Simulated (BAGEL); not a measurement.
# ROHF/6-31G(d) (density fitting with qzvpp-jkfit, spherical functions) run of SiN2H4F (SMILES N[Si](N)F)

What is the energy change on altering one bond length of SiN2H4F at ROHF/6-31G* (density fitting with qzvpp-jkfit, spherical functions)? 

Program for the calculation: BAGEL 1.2.2.

## (1) The system as given

The species is SiN2H4F (8 atoms), meant as a doublet with charge 0. SMILES: `N[Si](N)F`. The shape is that of a PBE0-D4/def2-TZVP optimisation. This is one conformer, not always the lowest.

Bond lengths: N1–Si2 1.712 Å, Si2–N3 1.701 Å, Si2–F4 1.611 Å, N1–H5 1.008 Å, N1–H6 1.008 Å, N3–H7 1.005 Å, N3–H8 1.009 Å. Angles: N1–Si2–N3 106.6°, N1–Si2–F4 103.4°, N3–Si2–F4 115.9°, Si2–N1–H5 119.3°, Si2–N1–H6 119.1°, Si2–N3–H7 121.7°, Si2–N3–H8 121.3°, H5–N1–H6 111.5°, H7–N3–H8 112.7°.

## (2) A single-point energy at ROHF/6-31G(d) (density fitting with qzvpp-jkfit, spherical functions)

File job.json:

```json
{ "bagel": [

{
  "title": "molecule",
  "basis": "6-31gs.json",
  "df_basis": "qzvpp-jkfit",
  "angstrom": true,
  "geometry": [
    { "atom": "N", "xyz": [      -0.814900,       1.031500,      -0.359900 ] },
    { "atom": "Si", "xyz": [       0.517200,      -0.020700,      -0.581300 ] },
    { "atom": "N", "xyz": [       0.780300,      -0.793300,       0.910700 ] },
    { "atom": "F", "xyz": [       0.045300,      -0.971200,      -1.794000 ] },
    { "atom": "H", "xyz": [      -1.331700,       1.348900,      -1.165000 ] },
    { "atom": "H", "xyz": [      -0.763800,       1.744700,       0.350200 ] },
    { "atom": "H", "xyz": [       1.648600,      -1.254800,       1.120500 ] },
    { "atom": "H", "xyz": [       0.011100,      -1.142300,       1.463200 ] }
  ]
},

{
  "title": "rohf",
  "nopen": 1
},

{
  "title": "print",
  "file": "orbitals.molden",
  "orbitals": true
}

]}
```

The basis set 6-31G* is read from a file made from the Basis Set Exchange's data (not shown).

On the command line:

```console
BAGEL_NUM_THREADS=1 BAGEL job.json > job.out
```

The program printed:

```text
* using 1 threads per process

  ===============================================================
  ===============================================================

  *** Geometry ***

  { "atom" : "N", "xyz" : [     -1.539938,      1.949252,     -0.680112 ] },
  { "atom" : "Si", "xyz" : [      0.977366,     -0.039117,     -1.098498 ] },
  { "atom" : "N", "xyz" : [      1.474553,     -1.499120,      1.720974 ] },
  { "atom" : "F", "xyz" : [      0.085605,     -1.835302,     -3.390169 ] },
  { "atom" : "H", "xyz" : [     -2.516548,      2.549052,     -2.201531 ] },
  { "atom" : "H", "xyz" : [     -1.443373,      3.297005,      0.661782 ] },
  { "atom" : "H", "xyz" : [      3.115402,     -2.371228,      2.117438 ] },
  { "atom" : "H", "xyz" : [      0.020976,     -2.158634,      2.765047 ] },

  Number of auxiliary basis functions:      431

  Since a DF basis is specified, we compute 2- and 3-index integrals:
    o Being stored without compression. Storage requirement is 0.016 GB

  Number of basis functions:       68
  Number of electrons      :       41

    * METHOD: MOLECULE                             0.15

  *** Open-shell HF ***

  === Nuclear Repulsion ===
   175.0785600732

      * DIIS with orbital gradients will be used.

  === ROHF iteration (6-31gs.json) ===
      0       -499.32694113          0.05714282           0.07
      1       -499.55384790          0.03307912           0.07
      2       -499.62134017          0.01884137           0.07
      3       -499.65301308          0.00112582           0.07
      4       -499.65350157          0.00035550           0.07
      5       -499.65361707          0.00015796           0.07
      6       -499.65363596          0.00004263           0.07
      7       -499.65364833          0.00001151           0.06
      8       -499.65365228          0.00000376           0.07
      9       -499.65365285          0.00000163           0.07
     10       -499.65365292          0.00000052           0.07
     11       -499.65365299          0.00000019           0.07
     12       -499.65365299          0.00000007           0.07
     13       -499.65365300          0.00000004           0.07
     14       -499.65365300          0.00000001           0.07
     15       -499.65365300          0.00000000           0.07
    * SCF iteration converged.

    * S^2 (ROHF) is 0.7500

    * Permanent dipole moment:
           (   -0.132635,    -0.440462,    -0.628947) a.u.

    * METHOD: ROHF                                 1.17

    * METHOD: PRINT                                0.01

  ===============================================================
```

Wall time 1.5 s (1 thread of Arm Neoverse V2, shared host).

## (3) The distorted shape at the same level

File input.json:

```json
{ "bagel" : [

{
  "title" : "molecule",
  "basis" : "6-31gs.json",
  "df_basis" : "qzvpp-jkfit",
  "angstrom" : true,
  "geometry" : [
    { "atom" : "N", "xyz" : [   -0.737365,    0.983880,   -0.239111 ] },
    { "atom" : "Si", "xyz" : [    0.594735,   -0.068320,   -0.460511 ] },
    { "atom" : "N", "xyz" : [    0.857835,   -0.840920,    1.031489 ] },
    { "atom" : "F", "xyz" : [    0.122835,   -1.018820,   -1.673211 ] },
    { "atom" : "H", "xyz" : [   -1.331700,    1.348900,   -1.165000 ] },
    { "atom" : "H", "xyz" : [   -0.686265,    1.697080,    0.470989 ] },
    { "atom" : "H", "xyz" : [    1.726135,   -1.302420,    1.241289 ] },
    { "atom" : "H", "xyz" : [    0.088635,   -1.189920,    1.583989 ] }
  ]
},
{ "title" : "rohf", "nopen" : 1 },
{ "title" : "print", "file" : "orbitals.molden", "orbitals" : true }

]}
```

The basis set 6-31G* is read from a file made from the Basis Set Exchange's data (not shown).

On the command line:

```console
BAGEL_NUM_THREADS=1 BAGEL input.json > input.out
```

The program printed:

```text
* using 1 threads per process

  ===============================================================
  ===============================================================

  *** Geometry ***

  { "atom" : "N", "xyz" : [     -1.393418,      1.859264,     -0.451854 ] },
  { "atom" : "Si", "xyz" : [      1.123886,     -0.129106,     -0.870240 ] },
  { "atom" : "N", "xyz" : [      1.621073,     -1.589108,      1.949232 ] },
  { "atom" : "F", "xyz" : [      0.232125,     -1.925291,     -3.161911 ] },
  { "atom" : "H", "xyz" : [     -2.516548,      2.549052,     -2.201531 ] },
  { "atom" : "H", "xyz" : [     -1.296853,      3.207016,      0.890040 ] },
  { "atom" : "H", "xyz" : [      3.261922,     -2.461217,      2.345696 ] },
  { "atom" : "H", "xyz" : [      0.167496,     -2.248623,      2.993305 ] },

  Number of auxiliary basis functions:      431

  Since a DF basis is specified, we compute 2- and 3-index integrals:
    o Being stored without compression. Storage requirement is 0.016 GB

  Number of basis functions:       68
  Number of electrons      :       41

    * METHOD: MOLECULE                             0.14

  *** Open-shell HF ***

  === Nuclear Repulsion ===
   174.3479401622

      * DIIS with orbital gradients will be used.

  === ROHF iteration (6-31gs.json) ===
      0       -499.30901718          0.05725361           0.07
      1       -499.53258730          0.03355473           0.07
      2       -499.60133500          0.01958676           0.07
      3       -499.63535669          0.00118146           0.07
      4       -499.63593346          0.00043037           0.06
      5       -499.63607021          0.00016656           0.06
      6       -499.63609355          0.00005097           0.06
      7       -499.63610902          0.00001183           0.06
      8       -499.63611342          0.00000442           0.07
      9       -499.63611391          0.00000180           0.06
     10       -499.63611402          0.00000064           0.06
     11       -499.63611406          0.00000020           0.06
     12       -499.63611407          0.00000009           0.06
     13       -499.63611407          0.00000004           0.06
     14       -499.63611407          0.00000002           0.06
     15       -499.63611408          0.00000000           0.06
    * SCF iteration converged.

    * S^2 (ROHF) is 0.7500

    * Permanent dipole moment:
           (   -0.116466,    -0.451052,    -0.606714) a.u.

    * METHOD: ROHF                                 1.13

    * METHOD: PRINT                                0.01

  ===============================================================
```

Run time: 1.4 s. Hardware: 1 thread of Arm Neoverse V2, shared host.

## (4) What came out

At ROHF/6-31G* (density fitting with qzvpp-jkfit, spherical functions):

```
                                                         quantity          value
                                        first shape: total energy  -499.65365 Eh
                                       first shape: dipole moment         1.98 D
                                                first shape: ⟨S²⟩          0.750
                                    distorted shape: total energy  -499.63611 Eh
                                   distorted shape: dipole moment         1.94 D
                                            distorted shape: ⟨S²⟩          0.750
energy change with the N1–H5 bond stretched from 1.008 to 1.159 Å       0.477 eV
```

What this shows: With the N1–H5 bond stretched from 1.008 to 1.159 Å the energy rises by 0.48 eV (46.0 kJ/mol). The first shape isn't relaxed at this level, so the change isn't measured from a minimum.
